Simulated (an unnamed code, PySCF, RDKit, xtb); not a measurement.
**AlSiH2O2: from the formula to a structure**

Given the formula AlSiH2O2 (odd number of electrons) and nothing else, which arrangement of the atoms is the most stable in the gas at 298.15 K, and what are its properties?

The funnel: GFN2-xTB relaxations, single points with a density functional, relaxations at PBE0-D3(BJ)/def2-SVP, harmonic vibrations, and a last energy at a higher level. All values are calculated.

6 further runs of the same task are left out: 3 that didn't finish, 3 set aside as unsound or not needed.

## 1. Possible bonding patterns

A program enumerates the bonding patterns with one Lewis structure each (two rings at most, one unusual centre or charged pair), with their diastereomers. O–O, O–halogen and N–halogen bonds and N–N–N chains are not drawn. That gives 38 candidates.

c002 O=[Si](O)[AlH]; c032 O[SiH][O][Al]; c054 [O][Si+]1[O][AlH2-]1; c080 O=[Si-][OH+][AlH]; c098 O[Si@@H]1[O][Al]1; c101 [O-][Al+][SiH]O; c102 [O]1[AlH2-][O+]=[Si]1; c118 [O][SiH2][O][Al]; c139 O[Si-]1[OH+][Al]1; c149 [OH][Al][Si]O; c219 [O][Al]([OH])[SiH]; c257 [O-][Al+][O][SiH2]; c301 O=[SiH][Al][OH]; c326 [O]1[AlH][O][SiH]1; c331 [O]1[Al@@H-]2[OH+][Si]12; c397 [O][Si@@H]1[O][AlH]1; c413 O[Si][O][AlH]; c417 [O][Si@H-](=O)[AlH+]; c469 [OH2+][Si-]1[O][Al]1; c482 [O][AlH2-][Si+]=O; c541 [OH][Al]1[O][SiH]1; c549 [O][SiH](O)[Al]; c579 [O][Al]1[O][SiH2]1; c593 [OH][Al][O][SiH]; c601 [O][SiH2][Al+][O-]; c604 [O][AlH][Si]O; c616 O[Si]1[O][AlH]1; c643 [O]1[Al][OH+][SiH-]1; c657 [O][AlH][SiH]=O; c666 [O][Si](=O)[AlH2]; c729 [O][Al@@H-]1[O][SiH+]1; c799 [O]1[Al][O][SiH2]1; c828 O=[Si][O][AlH2]; c848 O=[SiH][O][AlH]; c871 [OH][Al@@H-]1[O+]=[Si]1; c907 O[Si](O)[Al]; c918 O=[Si][AlH][OH]; c936 [O][AlH][O][SiH].

Candidates are built by distance geometry, with a force field where one applies, in up to four conformers (letters a to d). 6 starts with atoms placed at random are added, to find patterns that the rules miss.

## 2. First filter: tight binding

All 59 starts are relaxed the same way. One of them, c666a (enumerated, embedded by distance geometry and UFF), in full:

start.xyz reads:

```xyz
6
c666a
Al    -0.596429    -1.386546     0.538624
O     -3.174817     0.310700     2.261996
O     -1.899815     1.751121     0.069093
Si    -2.017988     0.441608     0.971236
H     -0.672175    -2.715041     1.469055
H      0.507065    -1.326234    -0.617111
```

Launch:

```console
xtb start.xyz --gfn 2 --opt --uhf 1
```

The program printed, cut to the lines that bear on the results:

```text
* xtb version 6.7.1
[...]
          :  # basis functions                  30          :
[...]
          :  # electrons                        21          :
[...]
          :  Hamiltonian                  GFN2-xTB          :
[...]
          :  net charge                          0          :
          :  unpaired electrons                  1          :
[...]
   *** convergence criteria satisfied after 16 iterations ***
[...]
   *** GEOMETRY OPTIMIZATION CONVERGED AFTER 55 ITERATIONS ***
[...]
   *** convergence criteria satisfied after 3 iterations ***
[...]
         ::                     SUMMARY                     ::
         :::::::::::::::::::::::::::::::::::::::::::::::::::::
         :: total energy             -12.060573996694 Eh    ::
         :: gradient norm              0.000957066197 Eh/a0 ::
         :: HOMO-LUMO gap              2.881476993134 eV    ::
         ::.................................................::
         :: SCC energy               -12.138414282417 Eh    ::
         :: -> isotropic ES            0.070190840146 Eh    ::
         :: -> anisotropic ES          0.011691837285 Eh    ::
         :: -> anisotropic XC         -0.016207369602 Eh    ::
         :: -> dispersion             -0.003270904920 Eh    ::
         :: repulsion energy           0.077840285723 Eh    ::
         :: add. restraining           0.000000000000 Eh    ::
         :: total charge               0.000000000000 e     ::
         :::::::::::::::::::::::::::::::::::::::::::::::::::::
[...]
        11        1.0000           -0.3442328              -9.3671 (HOMO)
        12                         -0.2383405              -6.4856 (LUMO)
[...]
     #   Z          covCN         q      C6AA      α(0)
     1  13 Al       2.573     0.443    92.807    19.714
     2   8 O        1.505    -0.362    20.243     6.067
     3   8 O        0.771    -0.345    20.640     6.089
     4  14 Si       1.611     0.529   180.101    28.553
     5   1 H        0.884    -0.130     6.768     4.072
     6   1 H        0.884    -0.135     6.994     4.139
[...]
     #   Z sym  total        # sym  WBO       # sym  WBO       # sym  WBO
 ---------------------------------------------------------------------------
     1  13 Al   3.184 --     2 O    1.252     5 H    0.901     6 H    0.899
                             4 Si   0.114
     2   8 O    2.505 --     1 Al   1.252     4 Si   1.141
     3   8 O    2.279 --     4 Si   2.182
     4  14 Si   3.450 --     3 O    2.182     2 O    1.141     1 Al   0.114
     5   1 H    0.983 --     1 Al   0.901
     6   1 H    0.980 --     1 Al   0.899
 ---------------------------------------------------------------------------
[...]
molecular dipole:
                 x           y           z       tot (Debye)
 q only:        0.756       0.176      -0.022
   full:        1.307      -0.250      -0.006       3.383
molecular quadrupole (traceless):
[...]
          | TOTAL ENERGY              -12.060573996694 Eh   |
          | GRADIENT NORM               0.000957066197 Eh/α |
          | HOMO-LUMO GAP               2.881476993134 eV   |
           -------------------------------------------------
[...]
```

## 3. The minima found

58 of the 59 relaxations converged; 22 ended on a minimum already found. 36 distinct structures remain, the lowest 22 here:

| label | start | SMILES after | spin | energy (kcal/mol) | note |
| --- | --- | --- | --- | --- | --- |
| c397a | drawn | O=[SiH][O][AlH] | doublet | 0.0 | bonds changed |
| c848b | drawn | O=[SiH][O][AlH] | doublet | 0.3 |  |
| c666a | drawn | O=[Si][O][AlH2] | doublet | 4.4 | bonds changed |
| c828a | drawn | O=[Si][O][AlH2] | doublet | 4.5 |  |
| c080c | drawn | [OH][AlH][O][Si] | doublet | 6.1 | bonds changed |
| c871a | drawn | [OH][Al@@H-]1[O+]=[Si]1 | doublet | 8.4 |  |
| c102a | drawn | [O]1[AlH2][O][Si]1 ‡ | doublet | 10.3 |  |
| c799a | drawn | [O]1[Al][O][SiH2]1 ‡ | doublet | 10.3 |  |
| c080b | drawn | O=[Si][AlH][OH] | doublet | 13.1 | bonds changed |
| c054a | drawn | [O][Si]1[O][AlH2]1 ‡ | doublet | 13.6 |  |
| c729a | drawn | [O]1[AlH][O][SiH]1 ‡ | doublet | 16.0 | bonds changed |
| c918a | drawn | O=[Si][AlH][OH] | doublet | 16.2 |  |
| c593b | drawn and random | [OH][Al][O][SiH] | doublet | 21.6 |  |
| c541a | drawn | [OH][Al]1[O][SiH]1 | doublet | 23.7 |  |
| c616b | drawn | O[Si][O][AlH] | doublet | 30.8 | bonds changed |
| c487 | random | [O]1[AlH][OH][Si]1 ‡ | doublet | 32.1 |  |
| c331a | drawn | [O]1[AlH][OH][Si]1 ‡ | doublet | 32.1 |  |
| c301a | drawn | O=[SiH][Al][OH] | doublet | 32.7 |  |
| c118a | drawn and random | [O][SiH2][O][Al] ‡ | doublet | 35.6 |  |
| c293 | random and drawn | [O][AlH][O][SiH] ‡ | doublet | 36.0 |  |
| c257a | drawn | [O][Al]1[O][SiH2]1 ‡ | doublet | 38.2 |  |
| c413a | drawn | O[Si]1[O][AlH]1 | doublet | 40.3 |  |

‡ marks the bonded skeleton alone, with all bonds drawn single: no Lewis structure was assigned that passes a check against the bond lengths.

GFN2-xTB has no spin polarisation, so it can't rank spin states and is rough for open shells.

## 4. Single points on the low minima

A choice of the minima (the low ones first, few conformers of a pattern, up to a cap) and the lowest that fell apart get a single point at r2SCAN-D4/def2-SVP on the tight-binding geometry, and one at HF/STO-3G for comparison. Within 40 kcal/mol but not screened, among others: c331a, c301a, c118a, c293, c257a. The first, c397a:

input.yaml reads:

```yaml
crystal:
  periodic: [false, false, false]
  atoms:
    - symbol: Al
      position_ang: [-1.855399, -1.361610, -0.960715]
    - symbol: O
      position_ang: [-1.455864, 1.658805, 2.060568]
    - symbol: O
      position_ang: [-1.266057, -0.510750, 0.370507]
    - symbol: Si
      position_ang: [-0.824373, 0.350266, 1.674172]
    - symbol: H
      position_ang: [0.241125, -0.421450, 2.265850]
    - symbol: H
      position_ang: [-2.667107, -2.688499, -0.680884]
basis:
  gaussian: {orbitals: def2-SVP}
hamiltonian: {xc: {name: r2SCAN}, dispersion: d4}
scf: {lower_state_search: "off"}
magnetization: {spin_polarized: true, initial_magnetization: 1}
```

Launch:

```console
dft run input.yaml --threads 1 --pin off --max-ram 2610MiB --events-out events.jsonl --progress --plain --runs-dir runs
```

The program printed, cut to the lines that bear on the results:

```text
Warning: RAYON_NUM_THREADS=1 ignored (pool sized by the plan → 1); use --threads N
Functional definition: r2SCAN
  name "r2SCAN"
[...]
791 factors; their error is unknown
[...]
mean field -18590.91937892 eV, -683.2036857974 hartree, gradient 8.1e-6 eV, S^2 0.753420; 0 other end points of the search recorded, 0 dependent functions left out
reference -18590.91939281 eV, -683.2036863079 hartree; 23, 22 occupied and 51, 52 virtual orbitals, 791 factors
Total energy: -18590.95166239 eV, -683.2048721934 hartree
Checks for a lower state left out: stability, starts, cluster_reference, orbital_swaps, neighbouring_geometries, increment
```

Run time: 7.5 s. Hardware: 1 thread of AMD EPYC (Zen 3), shared host.

Relative energies in kcal/mol, each column from its lowest structure that stays in one piece:

| label | SMILES | spin | GFN2-xTB | HF/STO-3G | r2SCAN-D4/def2-SVP |
| --- | --- | --- | --- | --- | --- |
| c799a | [O]1[Al][O][SiH2]1 ‡ | doublet | 10.3 | 2.0 | 0.0 |
| c729a | [O]1[AlH][O][SiH]1 ‡ | doublet | 16.0 | 0.0 | 8.8 |
| c487 | [O]1[AlH][OH][Si]1 ‡ | doublet | 32.1 | 18.8 | 25.3 |
| c080c | [OH][AlH][O][Si] | doublet | 6.1 | 37.6 | 27.7 |
| c102a | [O]1[AlH2][O][Si]1 ‡ | doublet | 10.3 | 21.5 | 29.6 |
| c871a | [OH][Al@@H-]1[O+]=[Si]1 | doublet | 8.4 | 46.1 | 30.6 |
| c616b | O[Si][O][AlH] | doublet | 30.8 | 43.1 | 31.8 |
| c397a | O=[SiH][O][AlH] | doublet | 0.0 | 82.9 | 39.4 |
| c848b | O=[SiH][O][AlH] | doublet | 0.3 | 85.0 | 40.3 |
| c666a | O=[Si][O][AlH2] | doublet | 4.4 | 47.3 | 41.0 |
| c828a | O=[Si][O][AlH2] | doublet | 4.5 | 49.4 | 41.5 |
| c593b | [OH][Al][O][SiH] | doublet | 21.6 | 74.0 | 44.0 |
| c541a | [OH][Al]1[O][SiH]1 | doublet | 23.7 | 81.6 | 49.0 |
| c054a | [O][Si]1[O][AlH2]1 ‡ | doublet | 13.6 | 54.8 | 50.0 |
| c080b | O=[Si][AlH][OH] | doublet | 13.1 | 83.4 | 66.2 |
| c918a | O=[Si][AlH][OH] | doublet | 16.2 | 92.4 | 70.4 |

‡ marks the bonded skeleton alone, with all bonds drawn single: no Lewis structure was assigned that passes a check against the bond lengths.

Measured from c799a, GFN2-xTB misplaces c918a by 64 kcal/mol against r2SCAN-D4/def2-SVP, so minima dropped on its energies alone could hide the lowest isomer.

## 5. Third filter: density-functional geometries

3 candidates are relaxed at PBE0-D3(BJ)/def2-SVP (chosen among the lowest in one piece). The first, c799a:

input.yaml reads:

```yaml
crystal:
  periodic: [false, false, false]
  atoms:
    - {symbol: Al, position_ang: [-1.175499, 1.387751, 0.642259]}
    - {symbol: O, position_ang: [-2.213398, 0.242548, 1.468820]}
    - {symbol: O, position_ang: [-0.310085, 0.002580, 0.006344]}
    - {symbol: Si, position_ang: [-1.339763, -1.035159, 0.826361]}
    - {symbol: H, position_ang: [-0.633206, -1.753349, 1.864474]}
    - {symbol: H, position_ang: [-2.145382, -1.802726, -0.097895]}
basis:
  gaussian:
    orbitals: def2-SVP
total_charge: 0
magnetization:
  spin_polarized: true
  initial_magnetization: 1
hamiltonian:
  xc: {name: PBE0}
  dispersion: d3bj
relax:
  f_tol: 0.003
```

Launch:

```console
dft run input.yaml --threads 1 --pin off --max-ram 2610MiB --events-out events.jsonl --progress --plain --runs-dir runs
```

The program printed, cut to the lines that bear on the results:

```text
Warning: RAYON_NUM_THREADS=1 ignored (pool sized by the plan → 1); use --threads N
[...]
Functional definition: PBE0
  name "PBE0"
[...]
723 factors; integrals over basis functions are off by at most 2.8e-4 eV
[...]
mean field -18585.10942517 eV, -682.9901739353 hartree, gradient 6.1e-5 eV, S^2 0.751456; 0 other end points of the search recorded, 0 dependent functions left out
[...]
reference -18585.10945240 eV, -682.9901749361 hartree; 23, 22 occupied and 51, 52 virtual orbitals, 723 factors
relax step   1: F+E_penalty+E_count = -18585.21441402 eV  Δ(F+E_penalty+E_count) = +0.000e0 eV  max|allowed force component| = 1.052e0 eV/Å  Δτ_max = 0.0000 Å  (26 SCF iters, accepted)
[...]
relax step   5: F+E_penalty+E_count = -18585.30403979 eV  Δ(F+E_penalty+E_count) = -1.447e-5 eV  max|allowed force component| = 4.505e-3 eV/Å  Δτ_max = 0.0015 Å  (21 SCF iters, accepted)
[...]
723 factors; integrals over basis functions are off by at most 3.2e-4 eV
mean field -18585.19976812 eV, -682.9934939776 hartree, gradient 2.5e-5 eV, S^2 0.751485; 1 other end points of the search recorded, 0 dependent functions left out
[...]
reference -18585.19979541 eV, -682.9934949804 hartree; 23, 22 occupied and 51, 52 virtual orbitals, 723 factors
Total energy: -18585.30406846 eV, -682.9973269445 hartree
Atom 0 at    -1.174721     1.410423     0.639582 Å, force     0.000024     0.000105     0.000011 eV/Å
Atom 1 at    -2.232292     0.278038     1.482727 Å, force     0.000023    -0.000072    -0.000027 eV/Å
Atom 2 at    -0.286146     0.032781    -0.011713 Å, force    -0.000040    -0.000062     0.000028 eV/Å
Atom 3 at    -1.336906    -0.998294     0.823676 Å, force    -0.000022     0.000094    -0.000042 eV/Å
Atom 4 at    -0.645500    -1.816882     1.858409 Å, force     0.000024    -0.000022     0.000030 eV/Å
Atom 5 at    -2.141767    -1.864422    -0.082319 Å, force    -0.000009    -0.000042    -0.000001 eV/Å
Dipole moment:     0.024163     0.358868    -0.027429 e Å
```

It took 65 s on 1 thread of AMD EPYC (Zen 3), shared host.

Energy change by step (eV): 0.0000, -0.0837, -0.0893, -0.0896, -0.0896, -0.0896.

After the run. Bond lengths: Al1–O2 1.764 Å, Al1–O3 1.764 Å, O2–Si4 1.693 Å, O3–Si4 1.693 Å, Si4–H5 1.490 Å, Si4–H6 1.490 Å. Some angles: Al1–O2–Si4 88.9°, O2–Al1–O3 88.7°, Al1–O3–Si4 88.9°, O2–Si4–O3 93.5°.

## 6. After refinement

| label | spin | r2SCAN-D4/def2-SVP (kcal/mol) | PBE0-D3(BJ)/def2-SVP, relaxed (kcal/mol) | time |
| --- | --- | --- | --- | --- |
| c799a | doublet | 0.0 | 0.0 | 65 s |
| c729a | doublet | 8.8 | 9.2 | 90 s |
| c487 | doublet | 25.3 | 20.2 | 1.8 min |

c799a: Bond lengths: Al1–O2 1.764 Å, Al1–O3 1.764 Å, O2–Si4 1.693 Å, O3–Si4 1.693 Å, Si4–H5 1.490 Å, Si4–H6 1.490 Å. Some angles: Al1–O2–Si4 88.9°, O2–Al1–O3 88.7°, Al1–O3–Si4 88.9°, O2–Si4–O3 93.5°.

c729a: Bond lengths: Al1–O2 1.753 Å, Al1–O3 1.753 Å, O2–Si4 1.700 Å, O3–Si4 1.700 Å, Al1–H5 1.565 Å, Si4–H6 1.510 Å. Some angles: Al1–O2–Si4 89.0°, O2–Al1–O3 89.2°, Al1–O3–Si4 89.0°, O2–Si4–O3 92.7°, O2–Al1–H5 135.4°, O3–Al1–H5 135.4°.

c487: Bond lengths: Al1–O2 1.829 Å, Al1–O3 1.997 Å, O2–Si4 1.620 Å, O3–Si4 1.803 Å, O3–H5 0.964 Å, Al1–H6 1.607 Å. Angles: Al1–O2–Si4 104.5°, O2–Al1–O3 76.3°, Al1–O3–Si4 91.8°, O2–Si4–O3 87.4°, O2–Al1–H6 113.9°, O3–Al1–H6 106.3°, Al1–O3–H5 139.0°, Si4–O3–H5 129.2°.

## 7. Are they minima? Harmonic frequencies

The lowest few in one piece go on as finalists. Harmonic vibrations at PBE0-D3(BJ)/def2-SVP test each finalist and give the zero-point energy and the thermal terms. The first, c799a:

input.yaml reads:

```yaml
crystal:
  periodic: [false, false, false]
  atoms:
    - {symbol: Al, position_ang: [-1.174721, 1.410423, 0.639582]}
    - {symbol: O, position_ang: [-2.232292, 0.278038, 1.482727]}
    - {symbol: O, position_ang: [-0.286146, 0.032781, -0.011713]}
    - {symbol: Si, position_ang: [-1.336906, -0.998294, 0.823676]}
    - {symbol: H, position_ang: [-0.645500, -1.816882, 1.858409]}
    - {symbol: H, position_ang: [-2.141767, -1.864422, -0.082319]}
basis:
  gaussian: {orbitals: def2-SVP}
magnetization: {spin_polarized: true, initial_magnetization: 1}
hamiltonian: {xc: pbe0, dispersion: d3bj}
scf: {lower_state_search: off}
phonons: {}
```

Launch:

```console
dft run input.yaml --threads 1 --pin off --max-ram 2610MiB --events-out events.jsonl --progress --plain --runs-dir runs
```

The program printed, cut to the lines that bear on the results:

```text
Warning: RAYON_NUM_THREADS=1 ignored (pool sized by the plan → 1); use --threads N
Functional definition: PBE0
  name "PBE0"
[...]
723 factors; integrals over basis functions are off by at most 4.0e-4 eV
[...]
mean field -18585.19976812 eV, -682.9934939776 hartree, gradient 8.5e-6 eV, S^2 0.751485; 0 other end points of the search recorded, 0 dependent functions left out
[...]
reference -18585.19979541 eV, -682.9934949804 hartree; 23, 22 occupied and 51, 52 virtual orbitals, 723 factors
[...]
723 factors; integrals over basis functions are off by at most 4.0e-4 eV
mean field -18585.19976353 eV, -682.9934938088 hartree, gradient 2.6e-6 eV, S^2 0.751485; 0 other end points of the search recorded, 0 dependent functions left out
[...]
reference -18585.19979082 eV, -682.9934948116 hartree; 23, 22 occupied and 51, 52 virtual orbitals, 723 factors
[...]
723 factors; integrals over basis functions are off by at most 4.0e-4 eV
[...]
reference -18585.19978727 eV, -682.9934946812 hartree; 23, 22 occupied and 51, 52 virtual orbitals, 723 factors
Total energy: -18585.30406846 eV, -682.9973269445 hartree
Atom 0 at    -1.174721     1.410423     0.639582 Å, force     0.000023     0.000118     0.000010 eV/Å
Atom 1 at    -2.232292     0.278038     1.482727 Å, force     0.000025    -0.000085    -0.000021 eV/Å
Atom 2 at    -0.286146     0.032781    -0.011713 Å, force    -0.000040    -0.000077     0.000029 eV/Å
Atom 3 at    -1.336906    -0.998294     0.823676 Å, force    -0.000027     0.000108    -0.000053 eV/Å
Atom 4 at    -0.645500    -1.816882     1.858409 Å, force     0.000025    -0.000023     0.000036 eV/Å
Atom 5 at    -2.141767    -1.864422    -0.082319 Å, force    -0.000006    -0.000040    -0.000001 eV/Å
Dipole moment:     0.024163     0.358866    -0.027428 e Å
Vibrations: 255.49 535.37 625.80 631.99 698.90 783.92 784.61 851.02 912.39 1006.86 2255.68 2255.81 cm⁻¹, zero-point energy 0.718974 eV
Checks for a lower state left out: stability, starts, cluster_reference, orbital_swaps, neighbouring_geometries, increment
```

Wall time 2.2 min (1 thread of AMD EPYC (Zen 3), shared host).

## 8. Zero-point energy and free-energy terms

At 298.15 K and 1 atm, ideal gas, rigid rotor and harmonic oscillator:

| label | SMILES | spin | point group | lowest mode (cm⁻¹) | zero-point (kcal/mol) | G − E (kcal/mol) |
| --- | --- | --- | --- | --- | --- | --- |
| c799a | [O]1[Al][O][SiH2]1 ‡ | doublet | C2v | 255 | 16.6 | -0.6 |
| c729a | [O]1[AlH][O][SiH]1 ‡ | doublet | Cs | 241 | 15.0 | -2.7 |
| c487 | [O]1[AlH][OH][Si]1 ‡ | doublet | C1 | 179 | 16.1 | -2.5 |

Chiral structures get −RT ln 2 for their mirror image.

‡ marks the bonded skeleton alone, with all bonds drawn single: no Lewis structure was assigned that passes a check against the bond lengths.

## 9. The final energy

Single points at CCSD(T)/def2-SVP + MP2/def2-TZVPP - MP2/def2-SVP on the refined geometries decide the order.

c799a, CCSD(T)/def2-SVP:

input.yaml, as its differences from that of step 7:

```diff
@@ -10,6 +10,11 @@
 basis:
-  gaussian: {orbitals: def2-SVP}
-magnetization: {spin_polarized: true, initial_magnetization: 1}
-hamiltonian: {xc: pbe0, dispersion: d3bj}
-scf: {lower_state_search: off}
-phonons: {}
+  gaussian:
+    orbitals: def2-SVP
+magnetization:
+  spin_polarized: true
+  initial_magnetization: 1
+correlation:
+  method: ccsd_t
+  frozen_orbitals: {O: 1, Al: 5, Si: 5, H: 0}
+scf:
+  omitted_lower_state_checks: [cluster_reference]
```

Launch:

```console
dft run input.yaml --threads 1 --pin off --max-ram 2610MiB --events-out events.jsonl --progress --plain --runs-dir runs
```

The program printed, cut to the lines that bear on the results:

```text
Warning: RAYON_NUM_THREADS=1 ignored (pool sized by the plan → 1); use --threads N
Functional definition: HF
  name "HF"
[...]
678 factors; integrals over basis functions are off by at most 1.2e-3 eV
[...]
mean field -18546.55317712 eV, -681.5732579539 hartree, gradient 2.7e-6 eV, S^2 0.751960; 0 other end points of the search recorded, 0 dependent functions left out
12 core orbitals not correlated: weight in the atoms' cores, before any rotation towards them, 1.000 or more for the frozen orbitals, at most 0.000 for the correlated occupied ones
reference -18546.55317712 eV, -681.5732579539 hartree; 11, 10 occupied and 51, 52 virtual orbitals, 678 factors
second order -13.65913197 eV of doubles, -0.00000000 eV of singles
cycle   1  -13.60300319 eV  change    5.6e-2 eV  update   1.1e-1
[...]
cycle  10  -14.13428921 eV  change    1.4e-5 eV  update   1.9e-5
perturbative correction -0.38591852 eV, -0.0141822440 hartree
Total energy: -18561.07338485 eV, -682.1068657457 hartree
Checks for a lower state left out: cluster_reference
```

Run time: 13 s. Hardware: 1 thread of AMD EPYC (Zen 3), shared host.

## 10. c799a at MP2/def2-TZVPP

input.yaml, as its differences from that of step 9:

```diff
@@ -11,3 +11,3 @@
   gaussian:
-    orbitals: def2-SVP
+    orbitals: def2-TZVPP
 magnetization:
@@ -16,5 +16,3 @@
 correlation:
-  method: ccsd_t
+  method: mp2
   frozen_orbitals: {O: 1, Al: 5, Si: 5, H: 0}
-scf:
-  omitted_lower_state_checks: [cluster_reference]
```

Launch:

```console
dft run input.yaml --threads 1 --pin off --max-ram 2610MiB --events-out events.jsonl --progress --plain --runs-dir runs
```

The program printed:

```text
Warning: RAYON_NUM_THREADS=1 ignored (pool sized by the plan → 1); use --threads N
Functional definition: HF
  name "HF"
  exchange = exact_x
  correlation = 0
1057 factors; integrals over basis functions are off by at most 7.7e-4 eV
mean field evaluation 1: about -18550.8365 eV, gradient 4.0e1 eV
mean field evaluation 2: about -18550.8414 eV, gradient 4.0e1 eV
mean field evaluation 4: about -18557.1873 eV, gradient 2.8e0 eV
mean field evaluation 8: about -18557.3245 eV, gradient 1.6e-1 eV
mean field evaluation 16: about -18553.6458 eV, gradient 4.1e0 eV
mean field -18557.32502349 eV, -681.9691160066 hartree, gradient 3.7e-6 eV, S^2 0.752101; 1 other end points of the search recorded, 0 dependent functions left out
12 core orbitals not correlated: weight in the atoms' cores, before any rotation towards them, 1.000 or more for the frozen orbitals, at most 0.000 for the correlated occupied ones
reference -18557.32502349 eV, -681.9691160066 hartree; 11, 10 occupied and 151, 152 virtual orbitals, 1057 factors
second order -17.38904557 eV of doubles, -0.00000000 eV of singles
Total energy: -18574.71406906 eV, -682.6081516447 hartree
```

Run time: 27 s. Hardware: 1 thread of AMD EPYC (Zen 3), shared host.

(Part 1 of 2 ends here.)
